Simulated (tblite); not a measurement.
# BH2SF3 (SMILES F[B-](F)(F)[SH2+]) at GFN2-xTB

Aim: the electronic atomisation energy of BH2SF3 at GFN2-xTB, from 5 runs. 

The calculation is run with tblite 0.8.0.

22 further runs of the same task are left out: 22 set aside as unsound or not needed.

**1. Starting point**

BH2SF3 has 7 atoms, charge 0, and is taken as a singlet. As SMILES, `F[B-](F)(F)[SH2+]`. The shape was relaxed beforehand at GFN2-xTB.

Bond lengths: F1–B2 1.319 Å, B2–F3 1.328 Å, B2–F4 1.320 Å, S5–H6 1.333 Å, S5–H7 1.333 Å. Angles: F1–B2–F3 117.4°, F1–B2–F4 118.6°, F3–B2–F4 117.3°, H6–S5–H7 92.5°.

**2. Vibrational wavenumbers at GFN2-xTB**

File start.xyz:

```xyz
7

F      0.512287    -0.998227     1.504037
B      0.235571    -0.939049     0.215342
F     -1.028976    -1.122010    -0.147268
F      1.169983    -1.288730    -0.648833
S      0.279734     1.423499    -0.094632
H     -0.910545     1.588788     0.482605
H     -0.258053     1.335729    -1.311252
```

File job.py:

```python
# GFN2-xTB harmonic vibrations
import json
import numpy as np
from tblite.interface import Calculator
from tblite.interface import symbols_to_numbers
from ase.data import atomic_masses

symbols = list(map(str, np.loadtxt("start.xyz", skiprows=2, usecols=0, dtype=str, ndmin=1)))
numbers = np.array(symbols_to_numbers(symbols))
positions = np.loadtxt("start.xyz", skiprows=2, usecols=(1, 2, 3), ndmin=2) / 0.52917721

tb = Calculator("GFN2-xTB", numbers, positions, charge=0, uhf=0)
tb.set("verbosity", 0)
tb.set("accuracy", 0.01)
sp = tb.singlepoint()
h = 0.005  # bohr
n = positions.size
H, D = np.zeros((n, n)), np.zeros((n, 3))
for a in range(n):
    g, d = [], []
    for sign in (1, -1):
        x = positions.ravel().copy()
        x[a] += sign * h
        tb.update(x.reshape(-1, 3))
        y = tb.singlepoint()
        g.append(y.get('gradient').ravel())
        d.append(y.get('dipole'))
    H[a], D[a] = (g[0] - g[1]) / (2 * h), (d[0] - d[1]) / (2 * h)
mass = np.repeat(atomic_masses[numbers], 3)
H = (H + H.T) / 2 / np.sqrt(np.outer(mass, mass))
# project out translations and rotations
com = positions - atomic_masses[numbers] @ positions / atomic_masses[numbers].sum()
T = [np.tile(v, len(numbers)) for v in np.eye(3)] + [np.cross(com, v).ravel() for v in np.eye(3)]
U, sv, _ = np.linalg.svd((np.array(T) * np.sqrt(mass)).T)
Q = U[:, (sv > 1e-3 * sv.max()).sum():]
w, V = np.linalg.eigh(Q.T @ H @ Q)
freq = np.sign(w) * np.sqrt(np.abs(w)) * 5140.487
inten = (((Q @ V).T / np.sqrt(mass)) @ D) ** 2
inten = inten.sum(axis=1) * 974.88
print(f"E = {sp.get('energy'):.8f} Eh, max gradient {np.abs(sp.get('gradient')).max():.2e} Eh/bohr")
print("mode   frequency/cm^-1   IR/(km/mol)")
for i, (v, s) in enumerate(zip(freq, inten), 1):
    print(f"{i:4d} {v:14.2f} {s:14.3f}")
zpe = freq[freq > 0].sum() / 2 / 219474.63
print(f"imaginary modes: {(freq < -10).sum()}, zero-point energy {zpe:.6f} Eh = {zpe * 627.5095:.4f} kcal/mol")
out = {k: np.asarray(sp.get(k)).tolist() for k in ("energy", "gradient", "charges", "dipole", "orbital-energies", "orbital-occupations")}
out.update(symbols=symbols, positions=(positions * 0.529177210903).tolist(), frequencies=freq.tolist(), intensities=inten.tolist(), zpe=zpe)
json.dump(out, open("results.json", "w"))
```

On the command line:

```console
python job.py
```

What it wrote:

```text
E = -19.83913075 Eh, max gradient 2.81e-05 Eh/bohr
mode   frequency/cm^-1   IR/(km/mol)
   1         -12.38         39.763
   2         164.34         38.624
   3         166.55          1.009
   4         176.52          0.107
   5         379.09         14.805
   6         385.07         39.071
   7         429.13          7.854
   8         437.73         49.185
   9         470.71        506.407
  10         811.26        109.422
  11        1132.23          3.276
  12        1266.15        434.915
  13        1302.70        435.113
  14        2434.28         53.283
  15        2440.29         79.228
imaginary modes: 1, zero-point energy 0.027329 Eh = 17.1492 kcal/mol
```

Run time: 0.61 s. Hardware: 1 thread of Intel Xeon at 2.70GHz, shared host.

**3. The B atom: a single-point energy at GFN2-xTB**

File molecule.xyz:

```xyz
1

B      0.000000     0.000000     0.000000
```

File xtb_job.py:

```python
import json
import numpy as np
from ase.io import read
from tblite.ase import TBLite
from ase.units import Hartree
from ase.units import Debye

atoms = read("molecule.xyz")
start = atoms.get_positions()

atoms.calc = TBLite(
    method="GFN2-xTB",
    charge=0,
    multiplicity=2,
    accuracy=0.1,
    spin_polarization=1.0,
)
print(f"Potential energy: {atoms.get_potential_energy() / Hartree:.6f} Eh")
print(f"Dipole: {np.linalg.norm(atoms.get_dipole_moment()) / Debye:.4f} D")
for a, q in zip(atoms, atoms.get_charges()):
    print(f"{a.symbol}{a.index + 1} {q:+.4f}")
json.dump(dict(energy=atoms.get_potential_energy(), forces=atoms.get_forces().tolist(), dipole=atoms.get_dipole_moment().tolist(), charges=atoms.get_charges().tolist(),
               symbols=atoms.get_chemical_symbols(), start=start.tolist(), final=atoms.positions.tolist()), open("results.json", "w"))
```

Run the same way, it converges to -0.96222 Eh (log not shown).

**4. The F atom: the energy at GFN2-xTB**

File calc.py:

```python
import json
import numpy as np
from tblite.interface import Calculator

symbols = ["F"]
numbers = np.array([9])
positions = np.array([
    [0.000000, 0.000000, 0.000000],
]) / 0.529177210903  # angstrom to bohr

xtb = Calculator("GFN2-xTB", numbers, positions, charge=0, uhf=1)
xtb.set("verbosity", 0)
xtb.set("accuracy", 0.1)
xtb.add("spin-polarization", 1.0)
wfn = xtb.singlepoint()

print(f"total energy: {wfn.get('energy') * 2625.4996:.8f} kJ/mol")
eps = np.atleast_2d(wfn.get("orbital-energies")) * 27.211386
occ = np.atleast_2d(wfn.get("orbital-occupations"))
filled = occ.sum(axis=0) if eps.shape[0] == 1 else occ[0]
homo = np.nonzero(filled > 0.5)[0].max()
print("  MO   occupation   energy/eV")
for i in range(max(0, homo - 4), min(eps.shape[1], homo + 5)):
    print(f"{i + 1:4d} {filled[i]:10.4f} {eps[0, i]:12.4f}")
mu = wfn.get("dipole") * 2.541746
print(f"Dipole moment: {np.linalg.norm(mu):.4f} D, components " + " ".join(f"{c:.4f}" for c in mu))
q = wfn.get("charges")
print("Charges:", " ".join(f"{s}{i + 1}={c:+.4f}" for i, (s, c) in enumerate(zip(symbols, q))))
out = {k: np.asarray(wfn.get(k)).tolist() for k in ("energy", "gradient", "charges", "dipole", "orbital-energies", "orbital-occupations")}
out.update(symbols=symbols, positions=(positions * 0.529177210903).tolist())
json.dump(out, open("results.json", "w"))
```

Run the same way, it converges to -4.63430 Eh (log not shown).

**5. The H atom: a single-point energy at GFN2-xTB**

File run.py:

```python
# GFN2-xTB single point
import json
import numpy as np
from tblite.interface import Calculator

symbols = ["H"]
numbers = np.array([1])
positions = np.array([  # bohr
    [0.000000, 0.000000, 0.000000],
])

tb = Calculator("GFN2-xTB", numbers, positions, charge=0, uhf=1)
tb.set("verbosity", 0)
tb.set("accuracy", 0.1)
tb.add("spin-polarization", 1.0)
res = tb.singlepoint()

print(f"total energy: {res.get('energy') * 2625.4996:.8f} kJ/mol")
eps = np.atleast_2d(res.get("orbital-energies")) * 27.211386
occ = np.atleast_2d(res.get("orbital-occupations"))
filled = occ.sum(axis=0) if eps.shape[0] == 1 else occ[0]
homo = np.nonzero(filled > 0.5)[0].max()
print(f"HOMO {eps[0, homo]:.4f} eV")
if homo + 1 < eps.shape[1]:
    print(f"LUMO {eps[0, homo + 1]:.4f} eV, gap {eps[0, homo + 1] - eps[0, homo]:.4f} eV")
mu = res.get("dipole") * 2.541746
print(f"Dipole moment: {np.linalg.norm(mu):.4f} D, components " + " ".join(f"{c:.4f}" for c in mu))
q = res.get("charges")
print("Charges:", " ".join(f"{s}{i + 1}={c:+.4f}" for i, (s, c) in enumerate(zip(symbols, q))))
out = {k: np.asarray(res.get(k)).tolist() for k in ("energy", "gradient", "charges", "dipole", "orbital-energies", "orbital-occupations")}
out.update(symbols=symbols, positions=(positions * 0.529177210903).tolist())
json.dump(out, open("results.json", "w"))
```

Run the same way, it converges to -0.42930 Eh (log not shown).

**6. The S atom: a single-point energy at GFN2-xTB**

File geom.xyz:

```xyz
1

S      0.000000     0.000000     0.000000
```

File xtb_job.py:

```python
import json
import numpy as np
from ase.io import read
from tblite.ase import TBLite
from ase.units import kJ, mol as mol_
from ase.units import Debye

mol = read("geom.xyz")
start = mol.get_positions()

mol.calc = TBLite(
    method="GFN2-xTB",
    multiplicity=3,
    accuracy=0.1,
    spin_polarization=1.0,
    verbosity=0,
)
print(f"Energy: {mol.get_potential_energy() / (kJ / mol_):.6f} kJ/mol")
print(f"Dipole: {np.linalg.norm(mol.get_dipole_moment()) / Debye:.4f} D")
for a, q in zip(mol, mol.get_charges()):
    print(f"{a.symbol}{a.index + 1} {q:+.4f}")
json.dump(dict(energy=mol.get_potential_energy(), forces=mol.get_forces().tolist(), dipole=mol.get_dipole_moment().tolist(), charges=mol.get_charges().tolist(),
               symbols=mol.get_chemical_symbols(), start=start.tolist(), final=mol.positions.tolist()), open("results.json", "w"))
```

Run the same way, it converges to -3.17746 Eh (log not shown).

**7. What came out**

Level: GFN2-xTB.

```
                                     quantity                 value
                       molecule: total energy          -19.83913 Eh
                      molecule: dipole moment                3.61 D
                        molecule: HOMO energy             -12.09 eV
                        molecule: LUMO energy              -6.57 eV
                      molecule: HOMO–LUMO gap               5.53 eV
           molecule: largest force on an atom            0.002 eV/Å
         molecule: lowest harmonic wavenumber  12i cm⁻¹ (imaginary)
        molecule: highest harmonic wavenumber             2440 cm⁻¹
                         B atom: total energy           -0.96222 Eh
                        B atom: dipole moment                0.00 D
             B atom: largest force on an atom            0.000 eV/Å
                         F atom: total energy           -4.63430 Eh
                        F atom: dipole moment                0.00 D
F atom: HOMO energy (as the program lists it)             -16.56 eV
             F atom: largest force on an atom            0.000 eV/Å
                         H atom: total energy           -0.42930 Eh
                        H atom: dipole moment                0.00 D
H atom: HOMO energy (as the program lists it)             -12.66 eV
             H atom: largest force on an atom            0.000 eV/Å
                         S atom: total energy           -3.17746 Eh
                        S atom: dipole moment                0.00 D
             S atom: largest force on an atom            0.000 eV/Å
                electronic atomisation energy             25.523 eV
```

Taking the molecule apart into free atoms costs 25.52 eV (2463 kJ/mol), before zero-point energy and without spin-orbit coupling. Tight-binding and semi-empirical models aren't fitted to free atoms, so this value can be far from the true one. 1 mode is imaginary (lowest 12i cm⁻¹); so small a value may be numerical noise or a very soft motion.
